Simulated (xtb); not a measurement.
# GFN0-xTB run of C2H6F2GeO (SMILES CC[O][GeH]([F])[F])

Aim: the energy change on altering one bond length of C2H6F2GeO at GFN0-xTB, from 2 runs. 

The results are computed with xtb 6.7.1.

15 further runs of the same task are left out: 15 set aside as unsound or not needed.

## Step 1: Starting point

C2H6F2GeO has 12 atoms, charge 0, and is taken as a singlet. As SMILES, `CC[O][GeH]([F])[F]`. Geometry: relaxed at PBE0-D4/def2-TZVP. This is one conformer, not always the lowest.

Bond lengths: C1–C2 1.507 Å, C2–O3 1.426 Å, O3–Ge4 1.740 Å, Ge4–F5 1.723 Å, Ge4–F6 1.712 Å, C1–H7 1.093 Å, C1–H8 1.091 Å, C1–H9 1.092 Å, C2–H10 1.096 Å, C2–H11 1.098 Å, Ge4–H12 1.525 Å. Some angles: C1–C2–O3 108.3°, C2–O3–Ge4 120.6°, O3–Ge4–F5 108.7°, O3–Ge4–F6 105.2°, F5–Ge4–F6 106.3°, C1–C2–H10 110.5°, C1–C2–H11 110.2°, O3–C2–H10 109.9°, O3–C2–H11 110.2°, C2–C1–H7 110.2°.

## Step 2: Energy and gradient at GFN0-xTB

.CHRG reads:

```
0
```

.UHF reads:

```
0
```

geom.xyz reads:

```xyz
12

C     -0.003200    -1.558100     1.213800
C      0.454200    -0.562100     0.179900
O     -0.542900     0.450300     0.060500
Ge    -0.337300     1.770100    -1.054000
F     -0.034800     1.126300    -2.623500
F     -1.868000     2.532500    -1.133600
H      0.739900    -2.350800     1.327900
H     -0.950200    -2.010000     0.914100
H     -0.144000    -1.071700     2.180800
H      0.603900    -1.054000    -0.787800
H      1.412500    -0.117500     0.480500
H      0.747000     2.790000    -0.724600
```

The run is started by

```console
xtb --gfn 0 --grad -P 1 -- geom.xyz > geom.out 2> xtb.err
```

Standard output, shortened:

```text
* xtb version 6.7.1
[...]
          :  # basis functions                  42          :
[...]
          :  # electrons                        38          :
[...]
 Zeroth order Hamiltonian       ...        0 min,  0.001 sec ( 14.687%)
[...]
         ::                     SUMMARY                     ::
         :::::::::::::::::::::::::::::::::::::::::::::::::::::
         :: total energy             -20.639857714482 Eh    ::
         :: gradient norm              0.025728215893 Eh/a0 ::
         :: HOMO-LUMO gap              6.872106517670 eV    ::
         ::.................................................::
         :: H0 energy                -20.574599714779 Eh    ::
         :: repulsion energy           0.143257595256 Eh    ::
         :: electrostat energy        -0.192848239568 Eh    ::
         :: -> Gsolv                   0.000000000000 Eh    ::
         ::    -> Gsasa                0.000000000000 Eh    ::
         ::    -> Gshift               0.000000000000 Eh    ::
         :: dispersion energy         -0.002898676551 Eh    ::
         :: short-range corr.         -0.012768678840 Eh    ::
         :: add. restraining           0.000000000000 Eh    ::
         :: total charge               0.000000000000 e     ::
         :::::::::::::::::::::::::::::::::::::::::::::::::::::
[...]
        19        2.0000           -0.4206467             -11.4464 (HOMO)
        20                         -0.1681015              -4.5743 (LUMO)
[...]
     #   Z          covCN         q      C6AA      α(0)
     1   6          3.750    -0.398    32.683     8.251
     2   6          3.759     0.173    20.019     6.455
     3   8          1.630    -0.492    22.551     6.423
     4  32          3.233     0.785   193.262    26.026
     5   9          0.716    -0.280    12.148     4.016
     6   9          0.717    -0.269    12.033     3.997
     7   1          0.924     0.128     1.550     1.947
     8   1          0.924     0.169     1.273     1.765
     9   1          0.924     0.164     1.299     1.783
    10   1          0.924     0.060     2.204     2.322
    11   1          0.923     0.041     2.435     2.440
    12   1          0.932    -0.081     4.948     3.478
[...]
     #   Z sym  total        # sym  WBO       # sym  WBO       # sym  WBO
 ---------------------------------------------------------------------------
     1   6      3.979 --     2      1.025     8      0.979     9      0.979
                             7      0.978
     2   6      3.948 --     1      1.025    11      0.965    10      0.964
                             3      0.959
     3   8      2.197 --     4      1.053     2      0.959
     4  32      3.944 --     3      1.053     6      0.983     5      0.962
                            12      0.878
     5   9      1.058 --     4      0.962
     6   9      1.077 --     4      0.983
     7   1      0.980 --     1      0.978
     8   1      0.986 --     1      0.979
     9   1      0.987 --     1      0.979
    10   1      0.992 --     2      0.964
[...]
          | TOTAL ENERGY              -20.639857714482 Eh   |
          | GRADIENT NORM               0.025728215893 Eh/α |
          | HOMO-LUMO GAP               6.872106517670 eV   |
           -------------------------------------------------
[...]
```

Standard error:

```text
normal termination of xtb
```

It took 0.03 s on 1 thread of Arm Neoverse N1, shared host.

## Step 3: The distorted shape at the same level

mol.xyz reads:

```xyz
12

C     -0.870654    -2.374033     0.950276
C     -0.413254    -1.378033    -0.083624
O     -1.410354    -0.365633    -0.203024
Ge    -1.204754     0.954167    -1.317524
F     -0.902254     0.310367    -2.887024
F     -2.735454     1.716567    -1.397124
H     -0.127554    -3.166733     1.064376
H     -1.817654    -2.825933     0.650576
H     -1.011454    -1.887633     1.917276
H     -0.263554    -1.869933    -1.051324
H      0.545046    -0.933433     0.216976
H      0.747000     2.790000    -0.724600
```

The run is started by

```console
xtb mol.xyz --gfn 0 --grad > run.log 2> xtb.err
```

Standard output, shortened:

```text
* xtb version 6.7.1
[...]
          :  # basis functions                  42          :
[...]
          :  # electrons                        38          :
[...]
 Zeroth order Hamiltonian       ...        0 min,  0.001 sec ( 14.984%)
[...]
         ::                     SUMMARY                     ::
         :::::::::::::::::::::::::::::::::::::::::::::::::::::
         :: total energy             -20.554860691124 Eh    ::
         :: gradient norm              0.038847389186 Eh/a0 ::
         :: HOMO-LUMO gap              2.286764124858 eV    ::
         ::.................................................::
         :: H0 energy                -20.488802613381 Eh    ::
         :: repulsion energy           0.135721399640 Eh    ::
         :: electrostat energy        -0.185961106506 Eh    ::
         :: -> Gsolv                   0.000000000000 Eh    ::
         ::    -> Gsasa                0.000000000000 Eh    ::
         ::    -> Gshift               0.000000000000 Eh    ::
         :: dispersion energy         -0.003049692038 Eh    ::
         :: short-range corr.         -0.012768678840 Eh    ::
         :: add. restraining           0.000000000000 Eh    ::
         :: total charge               0.000000000000 e     ::
         :::::::::::::::::::::::::::::::::::::::::::::::::::::
[...]
        19        2.0000           -0.4227124             -11.5026 (HOMO)
        20                         -0.3386754              -9.2158 (LUMO)
[...]
          | TOTAL ENERGY              -20.554860691124 Eh   |
          | GRADIENT NORM               0.038847389186 Eh/α |
          | HOMO-LUMO GAP               2.286764124858 eV   |
           -------------------------------------------------
[...]
```

Standard error:

```text
normal termination of xtb
```

Wall time 0.03 s (1 thread of Arm Neoverse N1, shared host).

## Step 4: Outcome

At GFN0-xTB:

```
                                                           quantity         value
                                          first shape: total energy  -20.63986 Eh
                                         first shape: dipole moment        3.50 D
                                           first shape: HOMO energy     -11.45 eV
                                           first shape: LUMO energy      -4.57 eV
                                         first shape: HOMO–LUMO gap       6.87 eV
                                     first shape: dispersion energy  -7.61 kJ/mol
                              first shape: largest force on an atom    0.740 eV/Å
                        first shape: mean polarisability (D4 model)    68.9 bohr³
                                      distorted shape: total energy  -20.55486 Eh
                                     distorted shape: dipole moment        7.92 D
                                       distorted shape: HOMO energy     -11.50 eV
                                       distorted shape: LUMO energy      -9.22 eV
                                     distorted shape: HOMO–LUMO gap       2.29 eV
                                 distorted shape: dispersion energy  -8.01 kJ/mol
                          distorted shape: largest force on an atom    1.182 eV/Å
                    distorted shape: mean polarisability (D4 model)    76.0 bohr³
energy change with the Ge4–H12 bond stretched from 1.525 to 2.744 Å      2.313 eV
```

What this shows: With the Ge4–H12 bond stretched from 1.525 to 2.744 Å the energy rises by 2.31 eV (53 kcal/mol). The first shape isn't relaxed at this level, so the change isn't measured from a minimum. The largest force (first shape) is 0.74 eV/Å: the shape isn't a stationary point for this species at this level.
